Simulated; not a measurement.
# Ti4C: the cost of one run

Program: an electronic-structure code. Level of theory: DFT PBE, scalar-relativistic, plane waves, PAW. These are calculated values, not measurements.

2 further runs of the same task are left out: 2 set aside as unsound or not needed. Runs told in other sessions of the task aren't counted.

### Step 1. The structure to begin with

The structure is monoclinic, space group Pm (No. 6). The conventional cell has a = 2.908 Å, b = 4.112 Å, c = 19.654 Å, α = 90.00°, β = 90.00°, γ = 90.00°. Ti (site symmetry m) has 7 Ti at 2.76 to 2.91 Å in its first shell of neighbours. Around Ti (site symmetry m) lie 11 Ti at 2.70 to 2.91 Å. Ti (site symmetry m) is surrounded by 11 Ti at 2.76 to 2.91 Å. Ti (site symmetry m) has 1 C at 1.91 Å in its first shell of neighbours. Around C (site symmetry m) lie 1 Ti at 1.91 Å.

Coordinates:

```
Ti C
1.0
     2.90754    0.00000    0.00000
     0.00000    4.11189    0.00000
     0.00000    0.00000   19.65357
Ti C
4 1
Direct
  0.50000 0.50000 0.20353
  0.00000 0.00000 0.27750
  0.50000 0.50000 0.34395
  0.00000 0.00000 0.41486
  0.16667 0.00000 0.50899
```

This is the geometry of the first run shown, built on a cell relaxed beforehand with the same method.

### Step 2. Plan of the line

Atoms count from 1 in the order of the input.

C is moved over the surface cell; relaxed at each place: the height of the adsorbate's atoms; substrate rigid; the origin of the map has the adsorbate above Ti4.

- position of C5 along the first surface vector, from above Ti4: 6 values from 0.000 to 0.833, periodic
- position of C5 along the second surface vector, from above Ti4: 10 values from 0.0 to 0.9, periodic

Relaxed at each point: the height of the adsorbate's atoms; substrate rigid. Points are written as (first, second).

The two vectors of the plane (Å): (2.908, 0.000, 0.000); (0.000, 4.112, 0.000).

### Step 3. Point (1/6, 0/10) of the map's two axes

input.yaml reads:

```yaml
crystal:
  lattice:
    - [2.9075446938, 0.0, 0.0]
    - [0.0, 4.1118891392, 0.0]
    - [0.0, 0.0, 19.6535692687]
  atoms:
    - { symbol: Ti, position: [0.5, 0.5, 0.2035253722] }
    - { symbol: Ti, position: [0.0, 0.0, 0.2774952616] }
    - { symbol: Ti, position: [0.5, 0.5, 0.3439484703] }
    - { symbol: Ti, position: [0.0, 0.0, 0.414864555] }
    - { symbol: C, position: [0.1666666667, 0.0, 0.5089885407] }
basis:
  ecutwfc: 420
kpoints:
  mp_grid: { grid: [9, 7, 1] }
hamiltonian:
  xc: pbe
  pseudopotentials: { kind: paw, paw: { folder: soft_1 } }
scf:
  occupations: { method: gaussian, width: 0.1 }
output:
  forces: true
  eigenvalues: true
relax:
  adjacent_minimum: "off"
  f_tol: 0.025
  max_steps: 16
  constraints: [{ sites: [0, 1, 2, 3] }, { sites: [4], fix: xy }]
efield:
  axis: 3
  dipole_correction: true
  ramp_width: 0.04
```

On the command line:

```sh
dft run input.yaml --threads 1 --pin off --max-ram 3072MiB --backend cpu --events-out ev --progress --plain --runs-dir out
```

**Question.** How long does this run take on 1 thread of Arm Neoverse V2, shared host, and how much memory does it need?

About 51 s, with a peak of 0.45 GiB.
